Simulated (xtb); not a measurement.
**C3H15NbSeSi3 (NbSe(CH2SiH3)3): GFN0-xTB**

Aim: a geometry optimisation of C3H15NbSeSi3 (NbSe(CH2SiH3)3). 

Program for the calculation: xtb 6.7.1.

3 further runs of the same task are left out: 3 set aside as unsound or not needed.

## Step 1: The system as given

C3H15NbSeSi3 has 23 atoms, charge 0, and is taken as a singlet. SMILES: `[SiH3][CH2][Nb](=[Se])([CH2][SiH3])[CH2][SiH3]`. All atoms were displaced at random from a relaxed shape. The run starts from this shape.

Some bond lengths: Nb1–Se2 2.515 Å, Nb1–C3 2.190 Å, C3–Si4 1.951 Å, Nb1–C10 1.988 Å, C10–Si11 1.968 Å, Nb1–C17 2.107 Å, C17–Si18 1.950 Å, C3–H5 1.218 Å, C3–H6 1.154 Å, Si4–H7 1.504 Å, Si4–H8 1.532 Å, Si4–H9 1.430 Å, C10–H12 1.150 Å, C10–H13 1.169 Å, Si11–H14 1.444 Å, Si11–H15 1.372 Å. Some angles: Se2–Nb1–C3 99.6°, Se2–Nb1–C10 102.4°, Se2–Nb1–C17 101.7°, C3–Nb1–C10 116.3°, C3–Nb1–C17 115.5°, C10–Nb1–C17 117.1°, Nb1–C3–Si4 114.4°, Nb1–C10–Si11 112.6°, Nb1–C17–Si18 113.8°, Nb1–C3–H5 119.0°.

## Step 2: A structure relaxation at GFN0-xTB

File detailed.inp:

```
$chrg 0
$spin 0
$end
```

File coord:

```
$coord
     -0.122888889884      0.120545629490      0.170528885486  nb
     -0.000377945225     -0.107865567194      4.916594944745  se
      3.872464569106     -0.569468967656     -0.657303437929  c
      6.109805814356      2.230897279166      0.205167565351  si
      4.946112466812     -2.312042118957      0.394234664119  h
      4.119943102387     -1.093282152141     -2.759642648836  h
      5.121365667610      4.403269740252     -1.338190657892  h
      5.405523784970      2.916584403486      2.929075493170  h
      8.703511612189      1.762755426312     -0.387450547332  h
     -1.372300214442      3.611682363907     -0.434996056628  c
     -4.962628673141      4.017954583441      0.441893556982  si
     -0.272649685261      5.239643625750      0.492160271898  h
     -1.032678635324      4.233553436999     -2.527187438246  h
     -6.291559673023      2.256351890064     -1.163220916013  h
     -5.288152895369      3.398483462527      2.938448534748  h
     -5.957267121577      6.545746734046     -0.179826338019  h
     -2.596351414407     -2.870153832604     -0.719494324690  c
     -1.169154656045     -6.213513984076     -0.115197704557  si
     -4.402986281333     -2.857209208650      0.304359289632  h
     -3.123244852475     -3.083579501119     -2.767636190343  h
      1.089956234162     -6.506402636132     -1.628868330382  h
     -0.557809357467     -6.391072650746      2.708015331111  h
     -2.852201434420     -8.427195858246     -0.668490616586  h
$end
```

Launch:

```
$ xtb coord --gfn 0 -I detailed.inp -o tight | tee coord.out
```

Standard output:

```text
* xtb version 6.7.1
   ID    Z sym.   atoms
    1   41 nb     1
    2   34 se     2
    3    6 c      3, 10, 17
    4   14 si     4, 11, 18
    5    1 h      5-9, 12-16, 19-23

           -------------------------------------------------
          |                Calculation Setup                |
           -------------------------------------------------

          program call               : xtb coord --gfn 0 -I detailed.inp -o tight
          coordinate file            : coord
          omp threads                :                     1

molecular fragmentation (1/2 indicates fragments):
11111111211111122222222
# atoms in fragment 1/2:    14     9
 fragment masses (1/2) :      260.12       47.15
CMA distance (Bohr)    :   6.279
constraining FC (au)   :  0.0500

           -------------------------------------------------
          |                 G F N 0 - x T B                 |
           -------------------------------------------------

      * Hamiltonian:
        H0-scaling (s, p, d)           2.000000    2.486800    2.270000
        zeta-weighting                 1.000000
      * Dispersion:
        s8                             2.850000
        a1                             0.800000
        a2                             4.600000
        s9                             0.000000
      * Repulsion:
        kExp                           1.500000
        rExp                           1.000000
      * Coulomb:
        alpha                          0.000000
        third order                    atomic
        anisotropic                    false
      * Polar bond correction:
        rad-shift                      0.053700
        strength                      -0.012900
        en-exp                         3.484700
        en-scale                       0.509700

          ...................................................
          :                      SETUP                      :
          :.................................................:
          :  # basis functions                  92          :
          :  # atomic orbitals                  87          :
          :  # shells                           51          :
          :  # electrons                        50          :
          :  electronic temp.          300.0000000     K    :
          :  accuracy                    1.0000000          :
          :  -> integral cutoff          0.2500000E+02      :
          :  -> integral neglect         0.1000000E-07      :
          ...................................................
  Checking positiv definite overlap ...  done.

         #    Occupation            Energy/Eh            Energy/eV
      -------------------------------------------------------------
         1        2.0000           -0.7630746             -20.7643
       ...           ...                  ...                  ...
        19        2.0000           -0.4496158             -12.2347
        20        2.0000           -0.4258696             -11.5885
        21        2.0000           -0.4186664             -11.3925
[... 8 lines of this table left out ...]
        30                         -0.2437147              -6.6318
       ...                                ...                  ...
        87                          1.1494779              31.2789
      -------------------------------------------------------------
                  HL-Gap            0.1073024 Eh            2.9198 eV
             Fermi-level            0.0000000 Eh            0.0000 eV

 EHT (total)                   0 d,  0 h,  0 min,  0.017 sec
 EHT setup                      ...        0 min,  0.000 sec (  1.523%)
 Coordination number            ...        0 min,  0.000 sec (  0.403%)
 EEQ model density              ...        0 min,  0.000 sec (  0.576%)
 D4 Dispersion                  ...        0 min,  0.000 sec (  2.347%)
 Integral evaluation            ...        0 min,  0.005 sec ( 30.678%)
 Cholesky factorization         ...        0 min,  0.000 sec (  0.685%)
 Zeroth order Hamiltonian       ...        0 min,  0.001 sec (  8.446%)
 Gradient calculation           ...        0 min,  0.009 sec ( 53.718%)

         :::::::::::::::::::::::::::::::::::::::::::::::::::::
         ::                     SUMMARY                     ::
         :::::::::::::::::::::::::::::::::::::::::::::::::::::
         :: total energy             -25.306366810744 Eh    ::
         :: gradient norm              0.154670292339 Eh/a0 ::
         :: HOMO-LUMO gap              2.919845708613 eV    ::
         ::.................................................::
         :: H0 energy                -25.346973700285 Eh    ::
         :: repulsion energy           0.225658799137 Eh    ::
         :: electrostat energy        -0.175437088677 Eh    ::
         :: -> Gsolv                   0.000000000000 Eh    ::
         ::    -> Gsasa                0.000000000000 Eh    ::
         ::    -> Gshift               0.000000000000 Eh    ::
         :: dispersion energy         -0.009614820920 Eh    ::
         :: short-range corr.          0.000000000000 Eh    ::
         :: add. restraining           0.000000000000 Eh    ::
         :: total charge              -0.000000000000 e     ::
         :::::::::::::::::::::::::::::::::::::::::::::::::::::

[... 48 lines left out ...]
 * total energy  :   -25.3063668 Eh     change        0.0000000E+00 Eh
[... 26 lines left out ...]
 * total energy  :   -25.3511094 Eh     change       -0.2791641E-02 Eh
[... 26 lines left out ...]
 * total energy  :   -25.3517910 Eh     change       -0.1955946E-03 Eh
[... 26 lines left out ...]
 * total energy  :   -25.3520896 Eh     change       -0.6613241E-04 Eh
[... 26 lines left out ...]
 * total energy  :   -25.3522661 Eh     change       -0.8619139E-04 Eh
[... 26 lines left out ...]
 * total energy  :   -25.3525173 Eh     change       -0.7309299E-04 Eh
[... 26 lines left out ...]
 * total energy  :   -25.3526133 Eh     change        0.2181838E-05 Eh
[... 37 lines left out ...]
 * total energy  :   -25.3527182 Eh     change       -0.1636666E-04 Eh
[... 26 lines left out ...]
 * total energy  :   -25.3527351 Eh     change       -0.5190937E-05 Eh
[... 26 lines left out ...]
 * total energy  :   -25.3527503 Eh     change       -0.4327081E-05 Eh
[... 26 lines left out ...]
 * total energy  :   -25.3527786 Eh     change       -0.1327080E-04 Eh
[... 26 lines left out ...]
 * total energy  :   -25.3528328 Eh     change       -0.2184259E-04 Eh
[... 26 lines left out ...]
 * total energy  :   -25.3529478 Eh     change       -0.4457113E-04 Eh
[... 26 lines left out ...]
 * total energy  :   -25.3530158 Eh     change       -0.2532040E-04 Eh
[... 37 lines left out ...]
 * total energy  :   -25.3530782 Eh     change       -0.1853132E-04 Eh
[... 26 lines left out ...]
 * total energy  :   -25.3531129 Eh     change       -0.1394927E-04 Eh
[... 26 lines left out ...]
 * total energy  :   -25.3531487 Eh     change       -0.1040491E-04 Eh
[... 26 lines left out ...]
 * total energy  :   -25.3531831 Eh     change       -0.1401242E-04 Eh
[... 26 lines left out ...]
 * total energy  :   -25.3532365 Eh     change       -0.1855552E-04 Eh
[... 26 lines left out ...]
 * total energy  :   -25.3533312 Eh     change       -0.3984595E-04 Eh
[... 26 lines left out ...]
 * total energy  :   -25.3534974 Eh     change       -0.5461181E-04 Eh
[... 26 lines left out ...]
 * total energy  :   -25.3535681 Eh     change       -0.1545275E-04 Eh
[... 37 lines left out ...]
 * total energy  :   -25.3536401 Eh     change       -0.3090369E-04 Eh
[... 26 lines left out ...]
 * total energy  :   -25.3536724 Eh     change       -0.1363842E-04 Eh
[... 26 lines left out ...]
 * total energy  :   -25.3537393 Eh     change       -0.1934869E-04 Eh
[... 26 lines left out ...]
 * total energy  :   -25.3537916 Eh     change       -0.1702533E-04 Eh
[... 26 lines left out ...]
 * total energy  :   -25.3538480 Eh     change       -0.2034967E-04 Eh
[... 26 lines left out ...]
 * total energy  :   -25.3538856 Eh     change       -0.1476772E-04 Eh
[... 26 lines left out ...]
 * total energy  :   -25.3539312 Eh     change       -0.1349512E-04 Eh
[... 26 lines left out ...]
 * total energy  :   -25.3539974 Eh     change       -0.2416899E-04 Eh
[... 26 lines left out ...]
 * total energy  :   -25.3540592 Eh     change       -0.1401802E-04 Eh
[... 37 lines left out ...]
 * total energy  :   -25.3540925 Eh     change       -0.8904359E-05 Eh
[... 26 lines left out ...]
 * total energy  :   -25.3541053 Eh     change       -0.4431259E-05 Eh
[... 26 lines left out ...]
 * total energy  :   -25.3541151 Eh     change       -0.3754162E-05 Eh
[... 26 lines left out ...]
 * total energy  :   -25.3541264 Eh     change       -0.3956172E-05 Eh
[... 26 lines left out ...]
 * total energy  :   -25.3541348 Eh     change       -0.1897768E-05 Eh
[... 26 lines left out ...]
 * total energy  :   -25.3541404 Eh     change       -0.2190791E-05 Eh
[... 26 lines left out ...]
 * total energy  :   -25.3541467 Eh     change       -0.1958919E-05 Eh
[... 26 lines left out ...]
 * total energy  :   -25.3541530 Eh     change       -0.2238917E-05 Eh
[... 26 lines left out ...]
 * total energy  :   -25.3541585 Eh     change       -0.1529075E-05 Eh
[... 37 lines left out ...]
 * total energy  :   -25.3541621 Eh     change       -0.1092389E-05 Eh
[... 16 lines left out ...]
 total energy gain   :        -0.0477953 Eh      -29.9920 kcal/mol
[... 104 lines left out ...]
         :: total energy             -25.354162123216 Eh    ::
[... 15 lines left out ...]
           -------------------------------------------------
          |                Property Printout                |
           -------------------------------------------------

    * Orbital Energies and Occupations

         #    Occupation            Energy/Eh            Energy/eV
      -------------------------------------------------------------
         1        2.0000           -0.7632100             -20.7680
       ...           ...                  ...                  ...
        13        2.0000           -0.4754052             -12.9364
        14        2.0000           -0.4749179             -12.9232
        15        2.0000           -0.4741301             -12.9017
[... 20 lines of this table left out ...]
        36                         -0.2070128              -5.6331
       ...                                ...                  ...
        87                          1.1256809              30.6313
      -------------------------------------------------------------
                  HL-Gap            0.1129398 Eh            3.0732 eV
             Fermi-level            0.0000000 Eh            0.0000 eV

     #   Z          covCN         q      C6AA      α(0)
     1  41 nb       4.133     0.458   162.921    19.769
     2  34 se       0.844    -0.370   237.433    27.019
     3   6 c        3.572    -0.588    40.034     9.288
[... 19 lines of this table left out ...]
    23   1 h        0.919    -0.105     5.754     3.752

 Mol. C6AA /au·bohr⁶  :      12025.388099
 Mol. C8AA /au·bohr⁸  :     588922.014503
 Mol. α(0) /au        :        183.070351

Wiberg/Mayer (AO) data.
largest (>0.10) Wiberg bond orders for each atom

 ---------------------------------------------------------------------------
     #   Z sym  total        # sym  WBO       # sym  WBO       # sym  WBO
 ---------------------------------------------------------------------------
     1  41 nb   2.754 --     2 se   0.856    10 c    0.558     3 c    0.556
                            17 c    0.548
     2  34 se   0.889 --     1 nb   0.856
     3   6 c    3.654 --     4 si   1.135     6 h    0.964     5 h    0.961
                             1 nb   0.556
     4  14 si   3.972 --     3 c    1.135     7 h    0.888     9 h    0.886
                             8 h    0.884
     5   1 h    0.996 --     3 c    0.961
     6   1 h    0.995 --     3 c    0.964
     7   1 h    0.908 --     4 si   0.888
     8   1 h    0.908 --     4 si   0.884
     9   1 h    0.909 --     4 si   0.886
    10   6 c    3.658 --    11 si   1.129    12 h    0.961    13 h    0.958
                             1 nb   0.558
    11  14 si   3.972 --    10 c    1.129    14 h    0.889    16 h    0.887
                            15 h    0.884
    12   1 h    0.997 --    10 c    0.961
    13   1 h    0.992 --    10 c    0.958
    14   1 h    0.908 --    11 si   0.889
    15   1 h    0.908 --    11 si   0.884
    16   1 h    0.909 --    11 si   0.887
    17   6 c    3.661 --    18 si   1.135    20 h    0.964    19 h    0.958
                             1 nb   0.548
    18  14 si   3.966 --    17 c    1.135    23 h    0.892    21 h    0.886
                            22 h    0.885
    19   1 h    0.993 --    17 c    0.958
    20   1 h    0.995 --    17 c    0.964
    21   1 h    0.909 --    18 si   0.886
    22   1 h    0.908 --    18 si   0.885
    23   1 h    0.910 --    18 si   0.892
 ---------------------------------------------------------------------------

Topologies differ in total number of bonds
Writing topology from bond orders to xtbtopo.mol

 dipole moment from electron density (au)
     X       Y       Z
  -1.4732   1.2521  -4.2700  total (Debye):   11.914

           -------------------------------------------------
          |                Geometry Summary                 |
           -------------------------------------------------

      molecular mass/u    :      307.2735766
   center of mass at/Å    :        0.5320158      -0.1524106       0.8839706
  moments of inertia/u·Å² :        0.9628932E+03   0.1263157E+04   0.1268894E+04
rotational constants/cm⁻¹ :        0.1750727E-01   0.1334564E-01   0.1328530E-01

 * 22 selected distances

     #   Z          #   Z                                           value/Å
     1  41 nb       2  34 se                                      2.4141934 (max)
     1  41 nb       3   6 c                                       2.1416059
     3   6 c        4  14 si                                      1.8385565
     3   6 c        5   1 h                                       1.0866780 (min)
     3   6 c        6   1 h                                       1.0873665
     4  14 si       7   1 h                                       1.4605030
     4  14 si       8   1 h                                       1.4596454
     4  14 si       9   1 h                                       1.4611981
     1  41 nb      10   6 c                                       2.1392616
    10   6 c       11  14 si                                      1.8387695
    10   6 c       12   1 h                                       1.0867283
    10   6 c       13   1 h                                       1.0882043
    11  14 si      14   1 h                                       1.4584034
    11  14 si      15   1 h                                       1.4599381
    11  14 si      16   1 h                                       1.4612917
     1  41 nb      17   6 c                                       2.1454001
    17   6 c       18  14 si                                      1.8342038
    17   6 c       19   1 h                                       1.0876972
    17   6 c       20   1 h                                       1.0876876
    18  14 si      21   1 h                                       1.4600277
    18  14 si      22   1 h                                       1.4579781
    18  14 si      23   1 h                                       1.4594829

 * 5 distinct bonds (by element types)

   Z      Z             #   av. dist./Å        max./Å        min./Å
   1 H    6 C           6     1.0873937     1.0882043     1.0866780
   1 H   14 Si          9     1.4598298     1.4612917     1.4579781
   6 C   14 Si          3     1.8371766     1.8387695     1.8342038
   6 C   41 Nb          3     2.1420892     2.1454001     2.1392616
  34 Se  41 Nb          1     2.4141934     2.4141934     2.4141934

optimized geometry written to: xtbopt.coord

           -------------------------------------------------
          | TOTAL ENERGY              -25.354162123216 Eh   |
          | GRADIENT NORM               0.000118868905 Eh/α |
          | HOMO-LUMO GAP               3.073247589460 eV   |
           -------------------------------------------------

------------------------------------------------------------------------
------------------------------------------------------------------------
 total:
 * wall-time:     0 d,  0 h,  0 min,  2.301 sec
 *  cpu-time:     0 d,  0 h,  0 min,  2.292 sec
 * ratio c/w:     0.996 speedup
 SCF:
 * wall-time:     0 d,  0 h,  0 min,  0.017 sec
 *  cpu-time:     0 d,  0 h,  0 min,  0.017 sec
 * ratio c/w:     1.000 speedup
 ANC optimizer:
 * wall-time:     0 d,  0 h,  0 min,  2.264 sec
 *  cpu-time:     0 d,  0 h,  0 min,  2.255 sec
 * ratio c/w:     0.996 speedup
```

Standard error:

```text
normal termination of xtb
```

It took 2.4 s on 1 thread of Intel Xeon at 2.70GHz, shared host.

Steps, from the record of the run:

| step | energy from the first frame kept (eV) |
| --- | --- |
| 0 | 0.0000 |
| 5 | -1.2307 |
| 10 | -1.2457 |
| 15 | -1.2558 |
| 20 | -1.2608 |
| 25 | -1.2619 |
| 30 | -1.2629 |
| 35 | -1.2663 |
| 40 | -1.2701 |
| 45 | -1.2720 |
| 50 | -1.2736 |
| 55 | -1.2760 |
| 60 | -1.2825 |
| 65 | -1.2855 |
| 70 | -1.2877 |
| 75 | -1.2905 |
| 80 | -1.2927 |
| 85 | -1.2948 |
| 90 | -1.2978 |
| 95 | -1.2989 |
| 100 | -1.2994 |
| 105 | -1.2998 |
| 110 | -1.3001 |
| 115 | -1.3004 |
| 120 | -1.3006 |
| 121 | -1.3006 |

After the run. Some bond lengths: Nb1–Se2 2.414 Å, Nb1–C3 2.142 Å, C3–Si4 1.839 Å, Nb1–C10 2.139 Å, C10–Si11 1.839 Å, Nb1–C17 2.145 Å, C17–Si18 1.834 Å, C3–H5 1.087 Å, C3–H6 1.087 Å, Si4–H7 1.461 Å, Si4–H8 1.460 Å, Si4–H9 1.461 Å, C10–H12 1.087 Å, C10–H13 1.088 Å, Si11–H14 1.458 Å, Si11–H15 1.460 Å. Some angles: Se2–Nb1–C3 110.0°, Se2–Nb1–C10 107.9°, Se2–Nb1–C17 108.0°, C3–Nb1–C10 111.2°, C3–Nb1–C17 111.9°, C10–Nb1–C17 107.7°, Nb1–C3–Si4 110.9°, Nb1–C10–Si11 112.8°, Nb1–C17–Si18 120.4°, Nb1–C3–H5 115.3°.

## Step 3: Summary of results

At GFN0-xTB:

| quantity | value |
| --- | --- |
| total energy at the end | -25.35416 Eh |
| dipole moment | 11.91 D |
| HOMO energy | -11.15 eV |
| LUMO energy | -8.08 eV |
| HOMO–LUMO gap | 3.07 eV |
| dispersion energy | -26.07 kJ/mol |
| mean polarisability (D4 model) | 183.1 bohr³ |

In words: At the final geometry: Some bond lengths: Nb1–Se2 2.414 Å, Nb1–C3 2.142 Å, C3–Si4 1.839 Å, Nb1–C10 2.139 Å, C10–Si11 1.839 Å, Nb1–C17 2.145 Å, C17–Si18 1.834 Å, C3–H5 1.087 Å, C3–H6 1.087 Å, Si4–H7 1.461 Å, Si4–H8 1.460 Å, Si4–H9 1.461 Å, C10–H12 1.087 Å, C10–H13 1.088 Å, Si11–H14 1.458 Å, Si11–H15 1.460 Å. Some angles: Se2–Nb1–C3 110.0°, Se2–Nb1–C10 107.9°, Se2–Nb1–C17 108.0°, C3–Nb1–C10 111.2°, C3–Nb1–C17 111.9°, C10–Nb1–C17 107.7°, Nb1–C3–Si4 110.9°, Nb1–C10–Si11 112.8°, Nb1–C17–Si18 120.4°, Nb1–C3–H5 115.3°. The optimisation took 122 steps and changed the energy by -1.301 eV.
